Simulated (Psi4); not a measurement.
# DSD-PBEP86/def2-SVPD (density fitting for correlation) run of CH3BFN (SMILES [H]/N=C(\B)F)

Aim: the vertical electron affinity of CH3BFN at DSD-PBEP86/def2-SVPD (density fitting for correlation), from 2 runs. 

Program for the calculation: Psi4 1.11.

2 further runs of the same task are left out: 2 set aside as unsound or not needed.

**1. The system as given**

CH3BFN has 7 atoms, charge 0, and is taken as a singlet. SMILES: `[H]/N=C(\B)F`. The shape is that of a PBE0-D4/def2-TZVP optimisation.

Bond lengths: B1–C2 1.561 Å, C2–N3 1.256 Å, C2–F4 1.341 Å, B1–H5 1.191 Å, B1–H6 1.192 Å, N3–H7 1.018 Å. Angles: B1–C2–N3 126.3°, B1–C2–F4 116.4°, N3–C2–F4 117.0°, C2–B1–H5 119.8°, C2–B1–H6 118.6°, C2–N3–H7 110.2°, H5–B1–H6 121.5°.

**2. The energy at DSD-PBEP86/def2-SVPD (density fitting for correlation)**

ch3bfn.json reads:

```json
{
  "schema_name": "qcschema_input",
  "schema_version": 1,
  "molecule": {
    "schema_name": "qcschema_molecule",
    "schema_version": 2,
    "symbols": ["B", "C", "N", "F", "H", "H", "H"],
    "geometry": [-0.66234901, 1.63518002, -0.47564407, 1.07978951, -0.67217558, 0.10639158, 0.37359885, -2.81115658, 0.85415621, 3.52301641, -0.42273173, -0.51835188, -0.32238728, 2.8510298, -2.33872505, -2.40373163, 2.042416, 0.89402943, -1.47228562, -2.75106329, 1.39178329],
    "molecular_charge": 0,
    "molecular_multiplicity": 1,
    "fix_symmetry": "c1",
    "fix_com": true,
    "fix_orientation": true
  },
  "driver": "energy",
  "model": {
    "method": "dsd-pbep86",
    "basis": "def2-SVPD"
  },
  "keywords": {
    "puream": true,
    "e_convergence": 1e-09,
    "d_convergence": 1e-08,
    "scf_type": "pk",
    "dft_radial_points": 99,
    "dft_spherical_points": 590,
    "num_frozen_docc": 4
  }
}
```

Started as:

```bash
psi4 --qcschema ch3bfn.json -n 1 --memory 1600MB
```

stdout:

```text
[...]
  Running in c1 symmetry.
[...]
  Nuclear repulsion =  102.238370907908603
[...]
  Multiplicity = 1
[...]
  Nalpha       = 15
  Nbeta        = 15
[...]
    Number of basis functions: 107
[...]
   @RKS iter   1:  -218.35729430801118   -7.07796e-01   3.75261e-03 ADIIS/DIIS
[...]
   @RKS iter  13:  -218.43362436942661   -4.32010e-12   3.53355e-09 DIIS
[...]
    Orbital Energies [Eh]
    ---------------------
    Doubly Occupied:
       1A    -25.758999     2A    -15.154646     3A    -10.994918
       4A     -7.356128     5A     -1.487608     6A     -1.129788
       7A     -0.800442     8A     -0.726236     9A     -0.650874
      10A     -0.633824    11A     -0.590655    12A     -0.528748
      13A     -0.488112    14A     -0.424238    15A     -0.409544
[...]
  @RKS Final Energy:  -218.43362436942661
   => Energetics <=
    Nuclear Repulsion Energy =            102.2383709079086032
    One-Electron Energy =                -501.4018233740193295
    Two-Electron Energy =                 188.6644020193893994
    DFT Exchange-Correlation Energy =      -7.9345739227053214
    Empirical Dispersion Energy =           0.0000000000000000
    VV10 Nonlocal Energy =                  0.0000000000000000
    Total Energy =                       -218.4336243694266102
[...]
 Multipole Moments:
 ------------------------------------------------------------------------------------
     Multipole            Electronic (a.u.)      Nuclear  (a.u.)        Total (a.u.)
 ------------------------------------------------------------------------------------
 L = 1.  Multiply by 2.5417464519 to convert [e a0] to [Debye]
 Dipole X            :        -34.2379698           33.2909271           -0.9470427
 Dipole Y            :         17.8681999          -17.1974525            0.6707474
 Dipole Z            :          0.5482743           -0.4788566            0.0694176
 Magnitude           :                                                    1.1625879
[...]
```

The result, in JSON:

```text
{
 "driver": "energy",
 "model": {
  "method": "dsd-pbep86",
  "basis": "def2-SVPD"
 },
 "success": true,
 "return_result": -218.74063063158317,
 "properties": {
  "calcinfo_nbasis": 107,
  "calcinfo_nmo": 107,
  "calcinfo_nalpha": 15,
  "calcinfo_nbeta": 15,
  "calcinfo_natom": 7,
  "nuclear_repulsion_energy": 102.2383709079086,
  "return_energy": -218.74063063158317,
  "scf_one_electron_energy": -501.40182337401933,
  "scf_two_electron_energy": 188.6644020193894,
  "scf_xc_energy": -7.934573922705321,
  "scf_dipole_moment": [-0.9470426692968843, 0.6707473641910688, 0.06941762390128758],
  "scf_total_energy": -218.4336243694266,
  "scf_iterations": 13
 }
}
```

Wall time 23 s (1 thread of Intel Xeon Platinum 8375C at 2.90GHz (Ice Lake), shared host); peak memory 0.62 GiB.

**3. The doublet anion**

calc.py reads:

```python
import psi4

psi4.set_memory('1600 MB')
psi4.set_num_threads(1)
psi4.set_output_file('run.log', False)

mol = psi4.geometry("""
-1 2
B     -0.66234901     1.63518002    -0.47564407
C      1.07978951    -0.67217558     0.10639158
N      0.37359885    -2.81115658     0.85415621
F      3.52301641    -0.42273173    -0.51835188
H     -0.32238728     2.85102980    -2.33872505
H     -2.40373163     2.04241600     0.89402943
H     -1.47228562    -2.75106329     1.39178329
units bohr
symmetry c1
no_reorient
no_com
""")

options = {'basis': 'def2-SVPD', 'reference': 'uks', 'puream': True, 'e_convergence': 1e-09, 'd_convergence': 1e-08, 'scf_type': 'pk', 'dft_radial_points': 99, 'dft_spherical_points': 590, 'num_frozen_docc': 4, 'maxiter': 200}
psi4.set_options(options)

e_tot, wfn = psi4.energy("dsd-pbep86", return_wfn=True)
print('E =', round(e_tot, 9))
```

Started as:

```bash
python calc.py
```

run.log:

```text
[...]
  Running in c1 symmetry.
[...]
  Nuclear repulsion =  102.238370907908603
[...]
  Multiplicity = 2
[...]
  Nalpha       = 16
  Nbeta        = 15
[...]
    Number of basis functions: 107
[...]
   @UKS iter   1:  -218.30162145468063   -6.52123e-01   4.72713e-03 DIIS/ADIIS
[...]
   @UKS iter  17:  -218.45129096123026   -4.40536e-12   5.12411e-09 DIIS
[...]
   @S^2 Observed:                7.733243853E-01
[...]
    Orbital Energies [Eh]
    ---------------------
    Alpha Occupied:
       1A    -25.553938     2A    -14.916242     3A    -10.761020
       4A     -7.046203     5A     -1.282826     6A     -0.905510
       7A     -0.582489     8A     -0.498271     9A     -0.434932
      10A     -0.427180    11A     -0.369499    12A     -0.288495
      13A     -0.243448    14A     -0.211519    15A     -0.181421
      16A     -0.009669
    Alpha Virtual:
      17A      0.201565    18A      0.254412    19A      0.291767
      20A      0.297319    21A      0.308691    22A      0.317641
      23A      0.328102    24A      0.339603    25A      0.358417
[...]
  @UKS Final Energy:  -218.45129096123026
   => Energetics <=
    Nuclear Repulsion Energy =            102.2383709079086032
    One-Electron Energy =                -508.3697309048772581
    Two-Electron Energy =                 195.6934519128586487
    DFT Exchange-Correlation Energy =      -8.0133828771202698
    Empirical Dispersion Energy =           0.0000000000000000
    VV10 Nonlocal Energy =                  0.0000000000000000
    Total Energy =                       -218.4512909612302565
[...]
 Multipole Moments:
 ------------------------------------------------------------------------------------
     Multipole            Electronic (a.u.)      Nuclear  (a.u.)        Total (a.u.)
 ------------------------------------------------------------------------------------
 L = 1.  Multiply by 2.5417464519 to convert [e a0] to [Debye]
 Dipole X            :        -33.9245696           33.2909271           -0.6336425
 Dipole Y            :         17.0678509          -17.1974525           -0.1296016
 Dipole Z            :          0.6826542           -0.4788566            0.2037975
 Magnitude           :                                                    0.6781097
[...]
```

The script printed:

```text
E = -218.766329199
```

It took 53 s on 1 thread of Intel Xeon Platinum 8375C at 2.90GHz (Ice Lake), shared host; peak memory 0.62 GiB.

**4. What came out**

At DSD-PBEP86/def2-SVPD (density fitting for correlation), 4 core orbitals frozen:

| quantity | value |
| --- | --- |
| singlet CH3BFN: total energy | -218.74063 Eh |
| singlet CH3BFN: HOMO energy (SCF part's orbitals) | -11.14 eV |
| singlet CH3BFN: LUMO energy (SCF part's orbitals) | -0.69 eV |
| singlet CH3BFN: HOMO–LUMO gap (SCF part's orbitals) | 10.46 eV |
| doublet anion: total energy | -218.76633 Eh |
| doublet anion: HOMO energy (SCF part's orbitals) (highest over α and β) | -0.26 eV |
| doublet anion: LUMO energy (SCF part's orbitals) (lowest over α and β) | 5.48 eV |
| doublet anion: ⟨S²⟩ | 0.773 |
| vertical electron affinity (to the doublet anion) | 0.699 eV |

In words: At fixed nuclei the extra electron is bound by 0.70 eV (16.1 kcal/mol).
